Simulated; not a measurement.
# CH8AlNSi: the cost of one run

Computed with an electronic-structure code, Gaussian basis. Level: functionals in def2-TZVPP, the program's frozen cores in correlated methods.

Levels to be run: PBE-D4, r2SCAN-D4, PBE0-D4, B3LYP-D4, ωB97X-V, ωB97M-V, B2PLYP; CCSD(T)/def2-TZVPP; MP2/def2-QZVPP; extrapolation to the limit.

## Step 1: Structure used throughout

All runs share one geometry, relaxed beforehand with PBE0-D4 in a triple-zeta def2 set.

SMILES `N[CH]([AlH2])[SiH3]`, 12 atoms, charge 0, spin multiplicity 1.

Atoms are counted from 1 here; the program's logs count them from 0.

Bond lengths: N1–C2 1.464 Å, N1–H5 1.012 Å, N1–H6 1.011 Å, C2–Al3 1.963 Å, C2–Si4 1.878 Å, C2–H7 1.107 Å, Al3–H8 1.587 Å, Al3–H9 1.588 Å, Si4–H10 1.492 Å, Si4–H11 1.491 Å, Si4–H12 1.489 Å. Angles: C2–N1–H5 112.3°, C2–N1–H6 113.1°, H5–N1–H6 108.0°, N1–C2–Al3 112.1°, N1–C2–Si4 108.0°, N1–C2–H7 115.4°, Al3–C2–Si4 106.6°, Al3–C2–H7 107.4°, Si4–C2–H7 106.9°, C2–Al3–H8 119.4°, C2–Al3–H9 119.1°, H8–Al3–H9 121.5°, C2–Si4–H10 110.7°, C2–Si4–H11 110.6°, C2–Si4–H12 110.6°, H10–Si4–H11 107.7°, H10–Si4–H12 108.3°, H11–Si4–H12 108.9°.

Geometry (Å):

```xyz
12
CH8AlNSi
N    -1.0140    1.2262   -0.2986
C     0.1794    0.4881    0.1181
Al   -0.1237   -0.5366    1.7648
Si    0.5866   -0.7616   -1.2234
H    -0.8360    1.8278   -1.0930
H    -1.4085    1.7924    0.4402
H     1.0878    1.1015    0.2728
H     0.9811   -1.5639    2.2578
H    -1.4576   -0.2917    2.5910
H    -0.3931   -1.8869   -1.2096
H     0.5263   -0.1242   -2.5698
H     1.9486   -1.3264   -1.0165
```

## Step 2: PBE-D4 (GGA)

File in.yaml:

```yaml
crystal:
  periodic: [false, false, false]
  atoms:
    - {symbol: N, position_ang: [-1.013987, 1.226217, -0.298551]}
    - {symbol: C, position_ang: [0.179351, 0.488071, 0.118127]}
    - {symbol: Al, position_ang: [-0.123678, -0.536585, 1.764813]}
    - {symbol: Si, position_ang: [0.586623, -0.761645, -1.223359]}
    - {symbol: H, position_ang: [-0.836040, 1.827829, -1.092968]}
    - {symbol: H, position_ang: [-1.408521, 1.792421, 0.440238]}
    - {symbol: H, position_ang: [1.087806, 1.101510, 0.272789]}
    - {symbol: H, position_ang: [0.981090, -1.563851, 2.257820]}
    - {symbol: H, position_ang: [-1.457616, -0.291719, 2.591011]}
    - {symbol: H, position_ang: [-0.393094, -1.886918, -1.209626]}
    - {symbol: H, position_ang: [0.526312, -0.124209, -2.569776]}
    - {symbol: H, position_ang: [1.948553, -1.326420, -1.016518]}
basis:
  gaussian: {orbitals: def2-TZVPP}
hamiltonian: {xc: pbe, dispersion: d4}
output: {forces: true, orbitals: {seedname: orbitals}}
```

On the command line:

```console
dft run in.yaml --threads 4 --pin off --events-out ev --progress --plain --max-ram 10444MiB
```

What time and memory should one allow on 4 threads of Arm Neoverse V1, shared host?

About 3 s, with a peak of 0.34 GiB.
